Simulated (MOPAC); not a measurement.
# C6H6O2 (hydroquinone): PM6-DH+, part 2 of 2

MOPAC 23.2.5. The steps go on from the part before.

### 3 The doublet cation: the energy at PM6-DH+

input.mop reads:

```
PM6-DH+ UHF 1SCF DISP CHARGE=1 DOUBLET AUX(PRECISION=9) THREADS=1


O      1.379309 1    -1.033371 1     2.137257 1
C      0.660648 1    -0.548313 1     1.065005 1
C      1.113190 1     0.681089 1     0.557328 1
C      0.444479 1     1.244752 1    -0.526649 1
C     -0.655951 1     0.562698 1    -1.070326 1
O     -1.374792 1     1.047861 1    -2.142410 1
C     -1.108365 1    -0.666808 1    -0.562770 1
C     -0.439709 1    -1.230422 1     0.521263 1
H      1.023769 1    -1.896301 1     2.457193 1
H      1.971984 1     1.169424 1     1.015301 1
H      0.772511 1     2.194656 1    -0.939815 1
H     -1.019624 1     1.911043 1    -2.462049 1
H     -1.966990 1    -1.155322 1    -1.020867 1
H     -0.767687 1    -2.180355 1     0.934386 1
```

Run with:

```console
$ mopac input.mop
```

input.out:

```text
MOPAC v23.2.5
PM6-DH+ CALCULATION RESULTS

 *  PM6-DH+    - CORRECT DISPERSION AND HYDROGEN BOND TERMS USING PM6-DH+
 *  DOUBLET    - SPIN STATE DEFINED AS A DOUBLET
 *  UHF        - UNRESTRICTED HARTREE-FOCK CALCULATION
 *
 *
 *
 *                 CHARGE ON SYSTEM = +1
 *
 *
 *
 *  1SCF       - DO 1 SCF AND THEN STOP
 *  THREADS=1  - MULTI-THREADING NOT USED
 *  AUX        - OUTPUT AUXILIARY INFORMATION
 *  DISP       - PRINT DISPERSION AND HYDROGEN BOND ENERGIES
PM6-DH+ UHF 1SCF DISP CHARGE=1 DOUBLET AUX(PRECISION=9) THREADS=1

   ATOM   CHEMICAL          X               Y               Z
  NUMBER   SYMBOL      (ANGSTROMS)     (ANGSTROMS)     (ANGSTROMS)

     1       O          1.37930900  *  -1.03337100  *   2.13725700  *
     2       C          0.66064800  *  -0.54831300  *   1.06500500  *
     3       C          1.11319000  *   0.68108900  *   0.55732800  *
     4       C          0.44447900  *   1.24475200  *  -0.52664900  *
     5       C         -0.65595100  *   0.56269800  *  -1.07032600  *
     6       O         -1.37479200  *   1.04786100  *  -2.14241000  *
     7       C         -1.10836500  *  -0.66680800  *  -0.56277000  *
     8       C         -0.43970900  *  -1.23042200  *   0.52126300  *
     9       H          1.02376900  *  -1.89630100  *   2.45719300  *
    10       H          1.97198400  *   1.16942400  *   1.01530100  *
    11       H          0.77251100  *   2.19465600  *  -0.93981500  *
    12       H         -1.01962400  *   1.91104300  *  -2.46204900  *
    13       H         -1.96699000  *  -1.15532200  *  -1.02086700  *
    14       H         -0.76768700  *  -2.18035500  *   0.93438600  *

          CARTESIAN COORDINATES

    NO.       ATOM           X           Y           Z

     1         O          1.3793     -1.0334      2.1373
     2         C          0.6606     -0.5483      1.0650
     3         C          1.1132      0.6811      0.5573
     4         C          0.4445      1.2448     -0.5266
     5         C         -0.6560      0.5627     -1.0703
     6         O         -1.3748      1.0479     -2.1424
     7         C         -1.1084     -0.6668     -0.5628
     8         C         -0.4397     -1.2304      0.5213
     9         H          1.0238     -1.8963      2.4572
    10         H          1.9720      1.1694      1.0153
    11         H          0.7725      2.1947     -0.9398
    12         H         -1.0196      1.9110     -2.4620
    13         H         -1.9670     -1.1553     -1.0209
    14         H         -0.7677     -2.1804      0.9344

 "Third-Generation Hydrogen-Bonding Corrections for Semiempirical QM Methods and Force Fields"

           Empirical Formula: C6 H6 O2  =    14 atoms

      MOLECULAR POINT GROUP   :   C2h

 DOUBLET STATE CALCULATION

          UHF CALCULATION, NO. OF ALPHA ELECTRONS =   21
                           NO. OF BETA  ELECTRONS =   20

 -------------------------------------------------------------------------------
 PM6-DH+ UHF 1SCF DISP CHARGE=1 DOUBLET AUX(PRECISION=9) THREADS=1

     1SCF WAS SPECIFIED, SO BFGS WAS NOT USED
     SCF FIELD WAS ACHIEVED

                              PM6-DH+ CALCULATION

          FINAL HEAT OF FORMATION =        126.00043 KCAL/MOL =     527.18581 KJ/MOL

          TOTAL ENERGY            =     -32068.35266 KCAL/MOL = ELECTRONIC ENERGY + CORE-CORE REPULSION
          ENERGY OF ATOMS         =      32195.52724 KCAL/MOL
                              SUM =        127.17458 KCAL/MOL
          DISPERSION ENERGY       =         -1.17415 KCAL/MOL
                              SUM =        126.00043 KCAL/MOL = FINAL HEAT OF FORMATION

          TOTAL ENERGY            =      -1390.61539 EV
          ELECTRONIC ENERGY       =      -5659.76283 EV
          CORE-CORE REPULSION     =       4269.14744 EV
          COSMO AREA              =        140.60 SQUARE ANGSTROMS
          COSMO VOLUME            =        131.73 CUBIC ANGSTROMS

          IONIZATION POTENTIAL    =         14.589464 EV
          ALPHA SOMO LUMO (EV)    =        -14.589 -5.794
          BETA  SOMO LUMO (EV)    =        -15.841 -7.887
          NO. OF ALPHA ELECTRONS  =         21
          NO. OF BETA  ELECTRONS  =         20
          MOLECULAR WEIGHT        =        110.1122         POINT GROUP:  C2h

          MOLECULAR DIMENSIONS (Angstroms)

            Atom       Atom       Distance
            H    12    H     9     6.54754
            H    13    H    10     4.80474
            H    10    H    12     0.00064

          SCF CALCULATIONS        =          1

          WALL-CLOCK TIME         =      0.023 SECONDS
          COMPUTATION TIME        =      0.024 SECONDS

   ATOM   CHEMICAL          X               Y               Z
  NUMBER   SYMBOL      (ANGSTROMS)     (ANGSTROMS)     (ANGSTROMS)

     1       O          1.37930900  *  -1.03337100  *   2.13725700  *
     2       C          0.66064800  *  -0.54831300  *   1.06500500  *
     3       C          1.11319000  *   0.68108900  *   0.55732800  *
     4       C          0.44447900  *   1.24475200  *  -0.52664900  *
     5       C         -0.65595100  *   0.56269800  *  -1.07032600  *
     6       O         -1.37479200  *   1.04786100  *  -2.14241000  *
     7       C         -1.10836500  *  -0.66680800  *  -0.56277000  *
     8       C         -0.43970900  *  -1.23042200  *   0.52126300  *
     9       H          1.02376900  *  -1.89630100  *   2.45719300  *
    10       H          1.97198400  *   1.16942400  *   1.01530100  *
    11       H          0.77251100  *   2.19465600  *  -0.93981500  *
    12       H         -1.01962400  *   1.91104300  *  -2.46204900  *
    13       H         -1.96699000  *  -1.15532200  *  -1.02086700  *
    14       H         -0.76768700  *  -2.18035500  *   0.93438600  *

                             CARTESIAN COORDINATES

   1    O        1.379309000    -1.033371000     2.137257000
   2    C        0.660648000    -0.548313000     1.065005000
   3    C        1.113190000     0.681089000     0.557328000
   4    C        0.444479000     1.244752000    -0.526649000
   5    C       -0.655951000     0.562698000    -1.070326000
   6    O       -1.374792000     1.047861000    -2.142410000
   7    C       -1.108365000    -0.666808000    -0.562770000
   8    C       -0.439709000    -1.230422000     0.521263000
   9    H        1.023769000    -1.896301000     2.457193000
  10    H        1.971984000     1.169424000     1.015301000
  11    H        0.772511000     2.194656000    -0.939815000
  12    H       -1.019624000     1.911043000    -2.462049000
  13    H       -1.966990000    -1.155322000    -1.020867000
  14    H       -0.767687000    -2.180355000     0.934386000

           Empirical Formula: C6 H6 O2  =    14 atoms

      MOLECULAR POINT GROUP   :   C2h

          ALPHA EIGENVALUES
 -37.12751 -37.10810 -35.84304 -32.15205 -31.31318 -28.23979 -27.07410 -24.46178
 -24.09126 -22.04138 -20.90082 -20.74754 -20.64461 -20.18904 -19.78776 -18.95244
 -18.88501 -17.58741 -17.31019 -15.71602 -14.58946  -5.79447  -5.60330  -3.64715
  -3.43069  -3.34911  -1.86597  -1.75431  -1.68000  -1.45256  -0.85926  -0.38416
   0.00055   0.00398   0.52480   0.71755   0.76931   0.87215

           BETA EIGENVALUES
 -36.58215 -36.43745 -35.51025 -32.09984 -31.00801 -28.11625 -26.93486 -24.26616
 -23.97886 -21.88517 -20.65853 -20.56702 -20.16989 -19.93238 -18.74987 -18.68991
 -18.58727 -17.47913 -15.86987 -15.84083  -7.88672  -5.07250  -4.73112  -3.31613
  -3.10343  -3.03165  -1.82337  -1.72054  -1.65840  -1.41181  -0.80395  -0.30851
   0.12539   0.14104   0.53355   0.71808   0.78884   0.89869

              NET ATOMIC CHARGES AND DIPOLE CONTRIBUTIONS

  ATOM NO.   TYPE          CHARGE      No. of ELECS.   s-Pop       p-Pop
    1          O          -0.274795        6.2748     1.82315     4.45165
    2          C           0.315530        3.6845     1.10442     2.58005
    3          C          -0.086106        4.0861     1.11871     2.96740
    4          C          -0.229072        4.2291     1.11956     3.10951
    5          C           0.315538        3.6845     1.10442     2.58004
    6          O          -0.274801        6.2748     1.82314     4.45166
    7          C          -0.086102        4.0861     1.11871     2.96739
    8          C          -0.229082        4.2291     1.11956     3.10952
    9          H           0.341308        0.6587     0.65869
   10          H           0.220056        0.7799     0.77994
   11          H           0.213081        0.7869     0.78692
   12          H           0.341309        0.6587     0.65869
   13          H           0.220056        0.7799     0.77994
   14          H           0.213078        0.7869     0.78692
 DIPOLE           X         Y         Z       TOTAL
 POINT-CHG.    -0.000     0.000     0.000     0.000
 HYBRID        -0.000     0.000     0.000     0.000
 SUM           -0.000     0.000     0.000     0.001

          ATOMIC ORBITAL ELECTRON POPULATIONS

     Atom    s        px        py        pz
    1  O   1.82315   1.54427   1.46473   1.44265
    2  C   1.10442   0.86198   0.91134   0.80673
    3  C   1.11871   1.03984   0.96312   0.96444
    4  C   1.11956   0.99735   1.09318   1.01898
    5  C   1.10442   0.86198   0.91136   0.80670
    6  O   1.82314   1.54433   1.46456   1.44277
    7  C   1.11871   1.03980   0.96313   0.96445
    8  C   1.11956   0.99736   1.09317   1.01898
    9  H   0.65869
   10  H   0.77994
   11  H   0.78692
   12  H   0.65869
   13  H   0.77994
   14  H   0.78692

                    (SZ)    =    0.500000
                    (S**2)  =    0.799561

          ATOMIC ORBITAL SPIN POPULATIONS

    Atom   Total    s     px     py     pz
         Atomic
    1  O  0.2124  0.007  0.073  0.053  0.079
    2  C  0.2386  0.002  0.090  0.058  0.089
    3  C  0.0974  0.001  0.037  0.021  0.039
    4  C -0.0309 -0.003 -0.011 -0.007 -0.010
    5  C  0.2386  0.002  0.090  0.058  0.089
    6  O  0.2124  0.007  0.073  0.053  0.079
    7  C  0.0974  0.001  0.037  0.021  0.039
    8  C -0.0309 -0.003 -0.011 -0.007 -0.010
    9  H -0.0149 -0.015
   10  H -0.0033 -0.003
   11  H  0.0006  0.001
   12  H -0.0149 -0.015
   13  H -0.0033 -0.003
   14  H  0.0006  0.001

 *                    *
 * JOB ENDED NORMALLY *
 *                    *

 TOTAL JOB TIME:             0.04 SECONDS

 == MOPAC DONE ==
```

Wall time 0.06 s (1 thread of Arm Neoverse N1, shared host).

### 4 Results

The summary covers parts 1 to 2.

Level: PM6-DH+.

```
                                          quantity           value
                 run 2, PM6-DH+: heat of formation  -64.9 kcal/mol
        run 2, PM6-DH+: lowest harmonic wavenumber        133 cm⁻¹
       run 2, PM6-DH+: highest harmonic wavenumber       2769 cm⁻¹
                 run 2, PM6-DH+: zero-point energy    256.9 kJ/mol
                      doublet cation: total energy    -51.10417 Eh
        doublet cation: HOMO energy (over α and β)       -14.59 eV
        doublet cation: LUMO energy (over α and β)        -7.89 eV
                 doublet cation: dispersion energy    -4.91 kJ/mol
                 doublet cation: heat of formation  126.0 kcal/mol
                              doublet cation: ⟨S²⟩           0.800
vertical ionisation energy (to the doublet cation)        8.280 eV
```

**Reading.** Removing an electron at fixed nuclei costs 8.28 eV (799 kJ/mol). All 36 modes (run 2, PM6-DH+) are real, so the shape is a minimum at this level.
